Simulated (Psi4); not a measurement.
# CaI (SMILES [Ca][I]): levels of theory compared

We compute a comparison of 3 runs (UBLYP/def2-SVPD, U-r2SCAN/def2-TZVP, USCS-MP2/def2-TZVPD) of CaI. 

Program for the calculation: Psi4 1.11.

2 further runs of the same task are left out: 1 that didn't finish, 1 set aside as unsound or not needed.

### 1 The molecule

CaI has 2 atoms, charge 0, and is taken as a doublet. SMILES: `[Ca][I]`. The shape comes from GFN2-xTB, which is rough for such elements, and wasn't checked as a minimum.

Bond lengths: Ca1–I2 2.927 Å.

### 2 Energy and gradient at UBLYP/def2-SVPD (core potential) (run 1)

cai_ase.py reads:

```python
import numpy as np
from ase.calculators.psi4 import Psi4
from ase import Atoms

a = Atoms(['Ca', 'I'], positions=[
    [0.000000, 0.000000, 0.000000],
    [0.000000, 0.000000, 2.927200],
])
calc = Psi4(atoms=a, method='blyp', basis='def2-SVPD', memory='1600MB', num_threads=1, charge=0, multiplicity=2, label='psi4-calc', reference='uks')
calc.psi4.set_options({'puream': True, 'e_convergence': 1e-09, 'd_convergence': 1e-08, 'scf_type': 'pk', 'dft_radial_points': 99, 'dft_spherical_points': 590, 'maxiter': 200})
a.calc = calc

forces = a.get_forces()
print(f'energy: {a.get_potential_energy():.6f} eV')
print('forces / eV A^-1')
print(np.round(forces, 5))
```

Started as:

```console
$ python cai_ase.py
```

psi4-calc.dat:

```text
[...]
    !!!  WARNING: ECP capability is in beta. Please check occupations closely.  !!!
[...]
  Running in c1 symmetry.
[...]
  Nuclear repulsion =   90.389657466179287
[...]
  Multiplicity = 2
[...]
  Nalpha       = 23
  Nbeta        = 22
[...]
    Number of basis functions: 62
[...]
   @UKS iter   1:  -974.37242490581650   -1.31636e+00   1.63578e-02 DIIS/ADIIS
[...]
   @UKS iter  14:  -975.20546066932775   -1.02318e-12   3.43574e-09 DIIS
[...]
   @S^2 Observed:                7.501630108E-01
[...]
    Orbital Energies [Eh]
    ---------------------
    Alpha Occupied:
       1A   -144.435350     2A    -15.102077     3A    -12.315353
       4A    -12.315353     5A    -12.313423     6A     -6.562150
       7A     -4.623186     8A     -4.620136     9A     -4.620136
      10A     -1.759740    11A     -1.758514    12A     -1.758514
      13A     -1.755737    14A     -1.755735    15A     -1.720633
      16A     -1.041363    17A     -1.041363    18A     -1.036804
      19A     -0.580748    20A     -0.234280    21A     -0.205062
      22A     -0.205062    23A     -0.140984
    Alpha Virtual:
      24A     -0.078102    25A     -0.078102    26A     -0.077828
[...]
  @UKS Final Energy:  -975.20546066932775
   => Energetics <=
    Nuclear Repulsion Energy =             90.3896574661792869
    One-Electron Energy =               -1626.3678483620697079
    Two-Electron Energy =                 619.0595767429385887
    DFT Exchange-Correlation Energy =     -58.2868465163757890
    Empirical Dispersion Energy =           0.0000000000000000
    VV10 Nonlocal Energy =                  0.0000000000000000
    Total Energy =                       -975.2054606693277492
[...]
 Multipole Moments:
 ------------------------------------------------------------------------------------
     Multipole            Electronic (a.u.)      Nuclear  (a.u.)        Total (a.u.)
 ------------------------------------------------------------------------------------
 L = 1.  Multiply by 2.5417464519 to convert [e a0] to [Debye]
 Dipole X            :          0.0000000            0.0000000            0.0000000
 Dipole Y            :         -0.0000000            0.0000000           -0.0000000
 Dipole Z            :         49.1075712          -51.0183281           -1.9107570
 Magnitude           :                                                    1.9107570
[...]
  -Total Gradient:
     Atom            X                  Y                   Z
    ------   -----------------  -----------------  -----------------
       1        0.000000000120    -0.000000000015    -0.007495825790
       2       -0.000000000120     0.000000000015     0.007471921680
[...]
```

On the terminal:

```text
energy: -26536.692243 eV
forces / eV A^-1
[[-0.       0.       0.38545]
 [ 0.      -0.      -0.38422]]
```

Wall time 9.9 s (1 thread of Intel Xeon Platinum 8124M at 3.00GHz (Skylake/Cascade Lake), shared host); peak memory 0.45 GiB.

### 3 A single-point energy at U-r2SCAN/def2-TZVP (core potential) (run 2)

input.inp reads:

```
memory 1600 MB

molecule {
  0 2
  Ca
  I 1 2.9272
  units angstrom
  symmetry c1
  no_reorient
  no_com
}

set {
  basis                def2-TZVP
  reference            uks
  puream               true
  e_convergence        1e-09
  d_convergence        1e-08
  scf_type             pk
  dft_radial_points    99
  dft_spherical_points 590
  maxiter              200
}

energy_value, wavefunction = energy("r2scan", return_wfn=True)
oeprop(wavefunction, "MAYER_INDICES", "QUADRUPOLE", "LOWDIN_CHARGES", title="R2SCAN")
```

Started as:

```console
$ psi4 -i input.inp -o input.out -n 1
```

input.out:

```text
[...]
    !!!  WARNING: ECP capability is in beta. Please check occupations closely.  !!!
[...]
  Running in c1 symmetry.
[...]
  Nuclear repulsion =   90.389657466179287
[...]
  Multiplicity = 2
[...]
  Nalpha       = 23
  Nbeta        = 22
[...]
    Number of basis functions: 86
[...]
   @UKS iter   1:  -975.04914154774326   -2.21416e+00   1.06521e-02 DIIS/ADIIS
[...]
   @UKS iter  13:  -975.42889282042768   -4.03588e-11   7.84321e-09 DIIS
[...]
   @S^2 Observed:                7.505228804E-01
[...]
    Orbital Energies [Eh]
    ---------------------
    Alpha Occupied:
       1A   -145.033175     2A    -15.346222     3A    -12.463000
       4A    -12.463000     5A    -12.461405     6A     -6.732636
       7A     -4.746743     8A     -4.745294     9A     -4.745294
      10A     -1.799329    11A     -1.798439    12A     -1.798439
      13A     -1.797016    14A     -1.797011    15A     -1.791208
      16A     -1.077507    17A     -1.077507    18A     -1.072169
      19A     -0.605239    20A     -0.249224    21A     -0.221423
      22A     -0.221423    23A     -0.151205
    Alpha Virtual:
      24A     -0.079298    25A     -0.079298    26A     -0.074186
[...]
  @UKS Final Energy:  -975.42889282042768
   => Energetics <=
    Nuclear Repulsion Energy =             90.3896574661792869
    One-Electron Energy =               -1626.7129653192778278
    Two-Electron Energy =                 619.3255316625658224
    DFT Exchange-Correlation Energy =     -58.4311166298948450
    Empirical Dispersion Energy =           0.0000000000000000
    VV10 Nonlocal Energy =                  0.0000000000000000
    Total Energy =                       -975.4288928204276772
[...]
 Multipole Moments:
 ------------------------------------------------------------------------------------
     Multipole            Electronic (a.u.)      Nuclear  (a.u.)        Total (a.u.)
 ------------------------------------------------------------------------------------
 L = 1.  Multiply by 2.5417464519 to convert [e a0] to [Debye]
 Dipole X            :          0.0000000            0.0000000            0.0000000
 Dipole Y            :          0.0000006            0.0000000            0.0000006
 Dipole Z            :         49.1003234          -51.0183281           -1.9180047
 Magnitude           :                                                    1.9180047
 L = 2.  Multiply by 1.3450342976 to convert [e a0^2] to [Debye ang]
 Quadrupole XX       :        -35.0232089            0.0000000          -35.0232089
 Quadrupole XY       :         -0.0000000            0.0000000           -0.0000000
[...]
```

It took 15 s on 1 thread of Intel Xeon Platinum 8124M at 3.00GHz (Skylake/Cascade Lake), shared host; peak memory 0.85 GiB.

### 4 A single-point energy at USCS-MP2/def2-TZVPD (core potential) (run 3)

calc.in reads:

```
memory 1.6 GB

molecule {
  0 2
  Ca     0.000000     0.000000     0.000000
  I      0.000000     0.000000     2.927200
  units angstrom
  symmetry c1
}

set reference uhf
set scf_type direct
set num_frozen_docc 9
set mp2_type df

energy_value, wavefunction = energy('scs-mp2/def2-TZVPD', return_wfn=True)
print_variables()
```

Started as:

```console
$ psi4 calc.in calc.out -n 1
```

calc.out:

```text
[...]
    !!!  WARNING: ECP capability is in beta. Please check occupations closely.  !!!
[...]
  Running in c1 symmetry.
[...]
  Nuclear repulsion =   90.389657466179287
[...]
  Multiplicity = 2
[...]
  Nalpha       = 23
  Nbeta        = 22
[...]
    Number of basis functions: 95
[...]
   @DF-UHF iter   1:  -972.97443169037433   -2.52772e+00   9.42266e-03 DIIS/ADIIS
[...]
   @UHF iter  23:  -973.50551627505740   -1.48930e-11   4.85402e-09 DIIS
[...]
   @S^2 Observed:                7.506691205E-01
[...]
    Orbital Energies [Eh]
    ---------------------
    Alpha Occupied:
       1A   -149.391586     2A    -16.849947     3A    -13.657019
       4A    -13.656774     5A    -13.656774     6A     -7.678089
       7A     -5.527180     8A     -5.525795     9A     -5.525795
      10A     -2.276092    11A     -2.221396    12A     -2.220669
      13A     -2.220669    14A     -2.219313    15A     -2.219313
      16A     -1.373803    17A     -1.373803    18A     -1.373117
      19A     -0.829859    20A     -0.372154    21A     -0.337551
      22A     -0.337551    23A     -0.227972
    Alpha Virtual:
      24A      0.005650    25A      0.005650    26A      0.030574
[...]
  @UHF Final Energy:  -973.50551627505740
   => Energetics <=
    Nuclear Repulsion Energy =             90.3896574661792869
    One-Electron Energy =               -1625.9147037159445972
    Two-Electron Energy =                 562.0195299747080071
    Total Energy =                       -973.5055162750574027
  UHF NO Occupations:
  HONO-2 :   21  A 1.9999428
  HONO-1 :   22  A 1.9998300
[...]
 Multipole Moments:
 ------------------------------------------------------------------------------------
     Multipole            Electronic (a.u.)      Nuclear  (a.u.)        Total (a.u.)
 ------------------------------------------------------------------------------------
 L = 1.  Multiply by 2.5417464519 to convert [e a0] to [Debye]
 Dipole X            :          0.0000001            0.0000000            0.0000001
 Dipole Y            :          0.0000002            0.0000000            0.0000002
 Dipole Z            :         49.1494099          -51.0183281           -1.8689182
 Magnitude           :                                                    1.8689182
[...]
	SCS-MP2 Total Energy (a.u.)        :  -974.11716049602626
	SOS-MP2 Total Energy (a.u.)        :  -974.03750653263342
	SCSN-MP2 Total Energy (a.u.)       :  -973.92608920177133
[...]
	SOS-PI-MP2 Total Energy (a.u.)     :  -974.12617157556269
[...]
	MP2 Total Energy (a.u.)            :  -974.18780337988244
[...]
```

Wall time 13 s (1 thread of Intel Xeon Platinum 8124M at 3.00GHz (Skylake/Cascade Lake), shared host); peak memory 0.55 GiB.

### 5 All runs side by side

| run | level | task | integrals | energy (Eh) | dipole moment (D) | HOMO energy (eV) | LUMO energy (eV) | wall time |
| --- | --- | --- | --- | --- | --- | --- | --- | --- |
| 1 | UBLYP/def2-SVPD (core potential) | gradient | pk | -975.205461 | 4.86 | -3.84 | -3.08 | 9.9 s |
| 2 | U-r2SCAN/def2-TZVP (core potential) | energy | pk | -975.428893 | 4.88 | -4.11 | -2.72 | 15 s |
| 3 | USCS-MP2/def2-TZVPD (core potential) | energy | direct | -974.117160 | – | -6.20 | -0.18 | 13 s |

### 6 Outcome

| quantity | value |
| --- | --- |
| run 3: total energy | -974.11716 Eh |
| run 3: HOMO energy (Hartree–Fock orbitals) (highest over α and β) | -6.20 eV |
| run 3: LUMO energy (Hartree–Fock orbitals) (lowest over α and β) | -0.18 eV |
| run 3: correlation energy (9 core orbitals frozen) | -611.6 mEh |
| run 3: ⟨S²⟩ of the reference determinant | 0.751 |

**Reading.** Totals of different functionals can't be ranked against each other. All runs together took 38 s, the longest 15 s.
